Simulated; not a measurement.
**CH9NSn (built from SMILES CN.[SnH4]): search for a transition state**

Is there a first-order saddle for this four-centre ligand exchange, which should form Sn1–N7, H2–H6 and break Sn1–H2, H6–N7, and which two structures does it connect?

The runs use an electronic-structure code, Gaussian basis; PBE0-D4, def2-SVP first, then def2-TZVP.

143 further runs of the same task are left out: 143 set aside as unsound or not needed.

### 1 The starting structure

The guess: 12 atoms, charge 0, spin multiplicity 1.

Atoms are counted from 1 here; the program's logs count them from 0.

Bond lengths: Sn1–H3 1.700 Å, Sn1–H4 1.668 Å, Sn1–H5 1.665 Å, Sn1–N7 2.208 Å, H6–N7 1.270 Å, N7–C8 1.446 Å, N7–H9 1.014 Å, C8–H10 1.087 Å, C8–H11 1.093 Å, C8–H12 1.091 Å. Angles: H3–Sn1–H4 106.9°, H3–Sn1–H5 106.5°, H3–Sn1–N7 99.8°, H4–Sn1–H5 121.0°, H4–Sn1–N7 110.4°, H5–Sn1–N7 110.1°, Sn1–N7–H6 81.9°, Sn1–N7–C8 120.2°, Sn1–N7–H9 113.3°, H6–N7–C8 118.8°, H6–N7–H9 111.1°, C8–N7–H9 109.2°, N7–C8–H10 108.5°, N7–C8–H11 111.7°, N7–C8–H12 110.8°, H10–C8–H11 108.7°, H10–C8–H12 108.5°, H11–C8–H12 108.6°.

Geometry (Å):

```
Sn   -1.4824    0.4993   -0.4219
H    -0.1903    1.8772    1.1370
H    -1.9436   -0.8415   -1.3596
H    -2.6993    0.7555    0.6897
H    -1.0357    1.6927   -1.4928
H     0.3358    0.8227    1.0913
N     0.3038   -0.3354    0.5722
C     1.4335   -0.7781   -0.2142
H     0.0835   -1.0409    1.2661
H     1.7287    0.0292   -0.8796
H     1.1863   -1.6563   -0.8170
H     2.2799   -1.0245    0.4289
```

Distances that are to change: Sn1–N7 2.21 Å, H2–H6 1.18 Å, Sn1–H2 2.45 Å, H6–N7 1.27 Å.

### 2 Constrained relaxation of the guess

Contents of hold/in.yaml:

```yaml
crystal:
  periodic: [false, false, false]
  atoms:
    - {symbol: Sn, position_ang: [-1.482400, 0.499300, -0.421900]}
    - {symbol: H, position_ang: [-0.190300, 1.877200, 1.137000]}
    - {symbol: H, position_ang: [-1.943600, -0.841500, -1.359600]}
    - {symbol: H, position_ang: [-2.699300, 0.755500, 0.689700]}
    - {symbol: H, position_ang: [-1.035700, 1.692700, -1.492800]}
    - {symbol: H, position_ang: [0.335800, 0.822700, 1.091300]}
    - {symbol: N, position_ang: [0.303800, -0.335400, 0.572200]}
    - {symbol: C, position_ang: [1.433500, -0.778100, -0.214200]}
    - {symbol: H, position_ang: [0.083500, -1.040900, 1.266100]}
    - {symbol: H, position_ang: [1.728700, 0.029200, -0.879600]}
    - {symbol: H, position_ang: [1.186300, -1.656300, -0.817000]}
    - {symbol: H, position_ang: [2.279900, -1.024500, 0.428900]}
basis:
  gaussian: {orbitals: def2-SVP}
hamiltonian: {xc: pbe0, dispersion: d4}
relax: {f_tol: 0.04, max_steps: 150, escape_saddle: false, constraints: [{distance: [0, 6]}, {distance: [1, 5]}, {distance: [0, 1]}, {distance: [5, 6]}]}
```

Started as:

```bash
$ dft run in.yaml --threads 4 --pin off --events-out ev --progress --plain --max-ram 9574MiB
```

Further steps of the session: Force constants to start from; Saddle search in the small basis; Saddle search in triple zeta; Vibrations at the point found; Relaxing after a step of 0.30 Å one way along the mode; Relaxing after a step of 0.30 Å the other way along the mode.

What does the calculation give? Wanted: imaginary mode; barrier from the start side; barrier from the end side; energy of the step; pairs that change; zero-point energy at the saddle.

The runs gave:

```
                       quantity                                                     value
                 imaginary mode                                                1425i cm⁻¹
    barrier from the start side                                             42.0 kcal/mol
      barrier from the end side                                             29.4 kcal/mol
             energy of the step                                            +12.6 kcal/mol
              pairs that change  Sn1–N7 formed, H2–H6 formed, Sn1–H2 broken, H6–N7 broken
zero-point energy at the saddle                                                  2.365 eV
```

One imaginary mode, 1425i cm⁻¹, makes this a first-order saddle. The two relaxations end on the structures that were planned. At PBE0-D4/def2-TZVP the electronic barrier is 42.0 kcal/mol, about 71 kT at 298 K, and the step runs 12.6 kcal/mol uphill. With so stiff a mode tunnelling counts: Wigner's rough correction is a factor of 3.0 at 298 K. A step off the saddle overshot and began above it in energy, so the link to its end is likely but not proven. The ends are the nearest minima, not always the lowest complexes.

Run times: 151 of the runs behind this (inputs of 2 to 12 atoms) took 0.1 s to 4.6 min of wall time each (median 4.1 s), on 4 threads of Intel Xeon at 2.5 GHz. Among them: PBE0-D4/def2-SVP (5 runs, 12 atoms), 1.4 s to 3.1 min each; PBE0-D4/def2-TZVP relaxation (4 runs, 2 to 10 atoms), 0.3 to 19 s each; PBE0-D4/def2-TZVP (2 runs, 12 atoms), 2 to 2.5 min each; PBE0-D4/def2-TZVP vibrational analysis (7 runs, 2 to 12 atoms), 0.41 s to 4.6 min each. Each time covers all that its run computed. The hosts were shared, so the times are rough. The program was a development build.
